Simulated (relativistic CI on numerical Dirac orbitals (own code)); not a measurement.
# Th²⁹⁺: one ion under different settings

How much do the settings matter for Th²⁹⁺? One ion, several inputs.

The numbers are computed with relativistic CI on numerical Dirac orbitals (own code) version 3 (Dirac-Coulomb-Breit CI, KLI orbitals optimised for each configuration, model QED (radiative potential, 1s self-energy scaled to tabulated hydrogen-like ionisation energies), numerical settings as typed), except any that are marked as measured or tabulated.

### Step 1. Starting point

```
ion            : Th²⁹⁺ (Th XXX)
nuclear charge : 90
electrons      : 61
isotope        : A = 232
```

### Step 2. Usual settings

Input settings:

```ini
atom Th  Z=90  charge=29  electrons=61
nucleus A=232  rms_radius_fm=5.7848
hamiltonian dirac-coulomb  breit=on  qed=on  c_scale=1
orbitals kli  potential=per-configuration
slater_scale 1
correlation none
mixing on
grid step=0.0125 r_max=6.7
scf mixing=0.4 start=green max_iterations=150 tolerance=2e-08 node_fill=0.05
configurations
  [Kr] 4d10 4f14 5s
end
```

The run is started by

```
$ python run_levels.py task.json out
```

task.json lists these runs, among others, and the program works through them in turn.

From the run's result record (rounded, not every field):

```text
{
  "status": "converged",
  "levels [i, E_cm, J2, conf, term, w_term, w_jj]": [
    [0, 0, 1, "5s", "2S", 1, 1]
  ],
  "total_energy [Ha]": -26080.896774,
  "n_levels_all": 1,
  "overlap": 1.28746e-11,
  "scf_iterations": [11],
  "orbital_energies [Ha]": {"1s": -4056.99, "2s": -775.877, "2p1/2": -749.275, "2p3/2": -623.329, "3s": -216.28, "3p1/2": -204.09, "3p3/2": -175.169, "3d3/2": -155.573, "3d5/2": -149.624, "4s": -75.6266, "4p1/2": -70.1248, "4p3/2": -62.516, "4d3/2": -53.6546, "4d5/2": -52.2185, "4f5/2": -40.6054, "4f7/2": -40.2254, "5s": -36.0135},
  "configurations [conf, odd, states, E_av_Ha, breit_Ha, qed_Ha]": [
    ["5s", 0, 2, -26139.48578, 34.35, 24.24]
  ],
  "scf_steps of the first configuration [iteration, E_Ha, residual, outer_eigenvalue_Ha]": [
    [1, -25688.4411, 8.61, -61.13],
    [2, -26037.09147, 4.28, -47.8],
    [3, -26135.65074, 0.587, -36.81],
    [4, -26138.65417, 0.416, -37.18],
    [5, -26139.47735, 0.0446, -36.08],
    [6, -26139.48608, 0.00654, -36.03],
    [7, -26139.48543, 0.00158, -36.01],
    [8, -26139.48573, 0.000213, -36.01],
    [9, -26139.48578, 2.07e-05, -36.01],
    [10, -26139.48578, 1.43e-07, -36.01],
    [11, -26139.48578, 1.99e-08, -36.01]
  ]
}
```

It took 0.086 s on 1 thread of Intel Xeon Platinum 8488C, shared host.

### Step 3. QED terms off

The settings differ from step 2 so:

```diff
@@ -2,3 +2,3 @@
 nucleus A=232  rms_radius_fm=5.7848
-hamiltonian dirac-coulomb  breit=on  qed=on  c_scale=1
+hamiltonian dirac-coulomb  breit=on  qed=off  c_scale=1
 orbitals kli  potential=per-configuration
```

Main fields:

```text
{
  "status": "converged",
  "levels [i, E_cm, J2, conf, term, w_term]": [
    [0, 0, 1, "5s", "2S", 1]
  ],
  "total_energy [Ha]": -26105.13483,
  "n_levels_all": 1,
  "overlap": 1.28746e-11,
  "scf_iterations": [11],
  "orbital_energies [Ha]": {"1s": -4056.99, "2s": -775.877, "2p1/2": -749.275, "2p3/2": -623.329, "3s": -216.28, "3p1/2": -204.09, "3p3/2": -175.169, "3d3/2": -155.573, "3d5/2": -149.624, "4s": -75.6266, "4p1/2": -70.1248, "4p3/2": -62.516, "4d3/2": -53.6546, "4d5/2": -52.2185, "4f5/2": -40.6054, "4f7/2": -40.2254, "5s": -36.0135},
  "configurations [conf, odd, states, E_av_Ha, breit_Ha, qed_Ha]": [
    ["5s", 0, 2, -26139.48578, 34.35, 0]
  ],
  "scf_steps of the first configuration [iteration, E_Ha, residual, outer_eigenvalue_Ha]": [
    [1, -25688.4411, 8.61, -61.13],
    [2, -26037.09147, 4.28, -47.8],
    [3, -26135.65074, 0.587, -36.81],
    [4, -26138.65417, 0.416, -37.18],
    [5, -26139.47735, 0.0446, -36.08],
    [6, -26139.48608, 0.00654, -36.03],
    [7, -26139.48543, 0.00158, -36.01],
    [8, -26139.48573, 0.000213, -36.01],
    [9, -26139.48578, 2.07e-05, -36.01],
    [10, -26139.48578, 1.43e-07, -36.01],
    [11, -26139.48578, 1.99e-08, -36.01]
  ]
}
```

Run time: 0.062 s. Hardware: 1 thread of Intel Xeon Platinum 8488C, shared host.

### Step 4. Slater scale 0.6, potential mixing 0.2

Input settings:

```ini
atom Th  Z=90  charge=29  electrons=61
nucleus A=232  rms_radius_fm=5.7848
hamiltonian dirac-coulomb  breit=on  qed=on  c_scale=1
orbitals kli  potential=per-configuration
slater_scale 0.6
correlation none
mixing on
grid step=0.0125 r_max=6.7
scf mixing=0.2 start=green max_iterations=150 tolerance=2e-08 node_fill=0.05
configurations
  [Kr] 4d10 4f14 5s
end
```

Main fields:

```text
{
  "status": "converged",
  "levels [i, E_cm, J2, conf, term, w_term]": [
    [0, 0, 1, "5s", "2S", 1]
  ],
  "total_energy [Ha]": -26080.896774,
  "n_levels_all": 1,
  "overlap": 1.28746e-11,
  "scf_iterations": [13],
  "orbital_energies [Ha]": {"1s": -4056.99, "2s": -775.877, "2p1/2": -749.275, "2p3/2": -623.329, "3s": -216.28, "3p1/2": -204.09, "3p3/2": -175.169, "3d3/2": -155.573, "3d5/2": -149.624, "4s": -75.6266, "4p1/2": -70.1248, "4p3/2": -62.516, "4d3/2": -53.6546, "4d5/2": -52.2185, "4f5/2": -40.6054, "4f7/2": -40.2254, "5s": -36.0135},
  "configurations [conf, odd, states, E_av_Ha, breit_Ha, qed_Ha]": [
    ["5s", 0, 2, -26139.48578, 34.35, 24.24]
  ],
  "scf_steps of the first configuration [iteration, E_Ha, residual, outer_eigenvalue_Ha]": [
    [1, -25688.4411, 8.61, -61.13],
    [2, -25885.60015, 6.56, -54.13],
    [3, -26130.28047, 0.981, -36.89],
    [4, -26138.89025, 0.475, -38.28],
    [5, -26139.35368, 0.142, -36.17],
    [6, -26139.47209, 0.0535, -36.11],
    [7, -26139.48483, 0.00377, -36.01],
    [8, -26139.48511, 0.00283, -36.01],
    [9, -26139.48578, 4.04e-05, -36.01],
    [10, -26139.48578, 4.05e-05, -36.01],
    [11, -26139.48578, 5.16e-08, -36.01],
    [12, -26139.48578, 3.93e-08, -36.01],
    [13, -26139.48578, 6.79e-10, -36.01]
  ]
}
```

Wall time 0.093 s (1 thread of Intel Xeon Platinum 8488C, shared host).

### Step 5. Node fill 0.2, iteration limit 30, end of the grid 3.35

Input settings:

```ini
atom Th  Z=90  charge=29  electrons=61
nucleus A=232  rms_radius_fm=5.7848
hamiltonian dirac-coulomb  breit=on  qed=on  c_scale=1
orbitals kli  potential=per-configuration
slater_scale 1
correlation none
mixing on
grid step=0.0125 r_max=3.35
scf mixing=0.4 start=green max_iterations=30 tolerance=2e-08 node_fill=0.2
configurations
  [Kr] 4d10 4f14 5s
end
```

Main fields:

```text
{
  "status": "converged",
  "levels [i, E_cm, J2, conf, term, w_term]": [
    [0, 0, 1, "5s", "2S", 1]
  ],
  "total_energy [Ha]": -26080.917053,
  "n_levels_all": 1,
  "overlap": 1.25719e-11,
  "scf_iterations": [11],
  "orbital_energies [Ha]": {"1s": -4055.15, "2s": -774.943, "2p1/2": -748.225, "2p3/2": -622.408, "3s": -215.888, "3p1/2": -203.663, "3p3/2": -174.793, "3d3/2": -155.152, "3d5/2": -149.222, "4s": -75.4906, "4p1/2": -69.979, "4p3/2": -62.3917, "4d3/2": -53.522, "4d5/2": -52.0924, "4f5/2": -40.4848, "4f7/2": -40.1078, "5s": -35.949},
  "configurations [conf, odd, states, E_av_Ha, breit_Ha, qed_Ha]": [
    ["5s", 0, 2, -26139.46212, 34.31, 24.23]
  ],
  "scf_steps of the first configuration [iteration, E_Ha, residual, outer_eigenvalue_Ha]": [
    [1, -25688.4411, 8.65, -61.13],
    [2, -26038.23945, 4.3, -47.76],
    [3, -26135.23204, 0.59, -36.74],
    [4, -26138.84289, 0.415, -37.12],
    [5, -26139.47639, 0.0455, -36.02],
    [6, -26139.46467, 0.00706, -35.97],
    [7, -26139.46093, 0.00158, -35.95],
    [8, -26139.46196, 0.000203, -35.95],
    [9, -26139.46213, 2.11e-05, -35.95],
    [10, -26139.46212, 7.41e-08, -35.95],
    [11, -26139.46212, 1.97e-08, -35.95]
  ]
}
```

It took 0.084 s on 1 thread of Intel Xeon Platinum 8488C, shared host.

### Step 6. Tolerance 1e-10, end of the grid 10.05, speed-of-light factor 0.8

Input settings:

```ini
atom Th  Z=90  charge=29  electrons=61
nucleus A=232  rms_radius_fm=5.7848
hamiltonian dirac-coulomb  breit=on  qed=on  c_scale=0.8
orbitals kli  potential=per-configuration
slater_scale 1
correlation none
mixing on
grid step=0.0125 r_max=10.05
scf mixing=0.4 start=green max_iterations=150 tolerance=1e-10 node_fill=0.05
configurations
  [Kr] 4d10 4f14 5s
end
```

Main fields:

```text
{
  "status": "converged",
  "levels [i, E_cm, J2, conf, term, w_term]": [
    [0, 0, 1, "5s", "2S", 1]
  ],
  "total_energy [Ha]": -27939.78779,
  "n_levels_all": 1,
  "overlap": 1.66467e-11,
  "scf_iterations": [18],
  "orbital_energies [Ha]": {"1s": -4512.04, "2s": -907.767, "2p1/2": -877.124, "2p3/2": -624.851, "3s": -249.558, "3p1/2": -235.719, "3p3/2": -177.266, "3d3/2": -156.923, "3d5/2": -147.532, "4s": -84.9972, "4p1/2": -78.7572, "4p3/2": -63.3132, "4d3/2": -54.1924, "4d5/2": -51.9125, "4f5/2": -40.3198, "4f7/2": -39.7492, "5s": -39.0109},
  "configurations [conf, odd, states, E_av_Ha, breit_Ha, qed_Ha]": [
    ["5s", 0, 2, -28046.68348, 60.46, 46.44]
  ],
  "scf_steps of the first configuration [iteration, E_Ha, residual, outer_eigenvalue_Ha]": [
    [1, -27528.70964, 9.14, -67.91],
    [2, -27929.91802, 4.52, -52.4],
    [3, -28042.47533, 0.662, -39.81],
    [4, -28046.48574, 0.197, -40.41],
    [5, -28046.32117, 0.29, -40.01],
    [6, -28046.68139, 0.0592, -39.27],
    [7, -28046.68464, 0.029, -39.18],
    [8, -28046.68338, 0.00994, -39.08],
    [9, -28046.68356, 0.00606, -39.05],
    [10, -28046.68355, 0.004, -39.04],
    [11, -28046.68349, 0.000683, -39.02],
    [12, -28046.68348, 4.41e-07, -39.01],
    [13, -28046.68348, 2.3e-07, -39.01],
    [14, -28046.68348, 1.06e-08, -39.01],
    [15, -28046.68348, 5.99e-09, -39.01],
    [16, -28046.68348, 2.02e-10, -39.01],
    [17, -28046.68348, 2.04e-10, -39.01],
    [18, -28046.68348, 4.28e-12, -39.01]
  ]
}
```

Wall time 0.11 s (1 thread of Intel Xeon Platinum 8488C, shared host).

A changed speed of light describes a fictitious ion. The QED potentials keep the true α.

### Step 7. Node fill 5

Input settings:

```ini
atom Th  Z=90  charge=29  electrons=61
nucleus A=232  rms_radius_fm=5.7848
hamiltonian dirac-coulomb  breit=on  qed=on  c_scale=1
orbitals kli  potential=per-configuration
slater_scale 1
correlation none
mixing on
grid step=0.0125 r_max=6.7
scf mixing=0.4 start=green max_iterations=68 tolerance=2e-08 node_fill=5
configurations
  [Kr] 4d10 4f14 5s
end
```

Main fields:

```text
{
  "status": "converged",
  "levels [i, E_cm, J2, conf, term, w_term]": [
    [0, 0, 1, "5s", "2S", 1]
  ],
  "total_energy [Ha]": -26080.333723,
  "n_levels_all": 1,
  "overlap": 1.02294e-11,
  "scf_iterations": [12],
  "orbital_energies [Ha]": {"1s": -4041.9, "2s": -768.534, "2p1/2": -740.859, "2p3/2": -616.056, "3s": -212.81, "3p1/2": -200.364, "3p3/2": -171.859, "3d3/2": -152.051, "3d5/2": -146.238, "4s": -73.8824, "4p1/2": -68.3417, "4p3/2": -60.8977, "4d3/2": -52.0497, "4d5/2": -50.6622, "4f5/2": -39.1376, "4f7/2": -38.7782, "5s": -35.1883},
  "configurations [conf, odd, states, E_av_Ha, breit_Ha, qed_Ha]": [
    ["5s", 0, 2, -26138.54145, 34.04, 24.17]
  ],
  "scf_steps of the first configuration [iteration, E_Ha, residual, outer_eigenvalue_Ha]": [
    [1, -25688.4411, 8.96, -61.13],
    [2, -26047.316, 4.45, -47.35],
    [3, -26130.65199, 0.642, -36.09],
    [4, -26139.44743, 0.422, -36.46],
    [5, -26138.77851, 0.0587, -35.28],
    [6, -26138.58241, 0.0124, -35.21],
    [7, -26138.52989, 0.00248, -35.18],
    [8, -26138.53914, 0.000486, -35.19],
    [9, -26138.54152, 2.13e-05, -35.19],
    [10, -26138.54145, 1.4e-06, -35.19],
    [11, -26138.54145, 2.26e-08, -35.19],
    [12, -26138.54145, 6.42e-10, -35.19]
  ]
}
```

Run time: 0.088 s. Hardware: 1 thread of Intel Xeon Platinum 8488C, shared host.

This setting is unsound; the numbers are not properties of the ion.

### Step 8. Comparison

| setting | total energy less usual (Ha) | largest shift of a level among the lowest eight of both runs, same label and place (cm⁻¹) | SCF iterations | time | lowest level | kind of change |
| --- | --- | --- | --- | --- | --- | --- |
| usual | 0 | 0 | 11 | 0.086 s | 5s 2S1/2 | - |
| QED terms off | -24.2 | - | 11 | 0.062 s | 5s 2S1/2 | model term |
| Slater scale 0.6, potential mixing 0.2 | 0 | - | 13 | 0.093 s | 5s 2S1/2 | model term |
| node fill 0.2, iteration limit 30, end of the grid 3.35 | -0.0203 | - | 11 | 0.084 s | 5s 2S1/2 | numerical |
| tolerance 1e-10, end of the grid 10.05, speed-of-light factor 0.8 | -1.86e+03 | - | 18 | 0.11 s | 5s 2S1/2 | unphysical constant |
| node fill 5 | 0.563 | - | 12 | 0.088 s | 5s 2S1/2 | unsound |

### Step 9. Summary of results

| quantity | value |
| --- | --- |
| lowest level, usual settings | 5s 2S1/2 |
| total energy | -26080.8968 Ha |

What this shows: No visible change in the result comes from «Slater scale 0.6, potential mixing 0.2». «Tolerance 1e-10, end of the grid 10.05, speed-of-light factor 0.8» costs 18 SCF iterations against 11. Only the listed configurations are in the model.
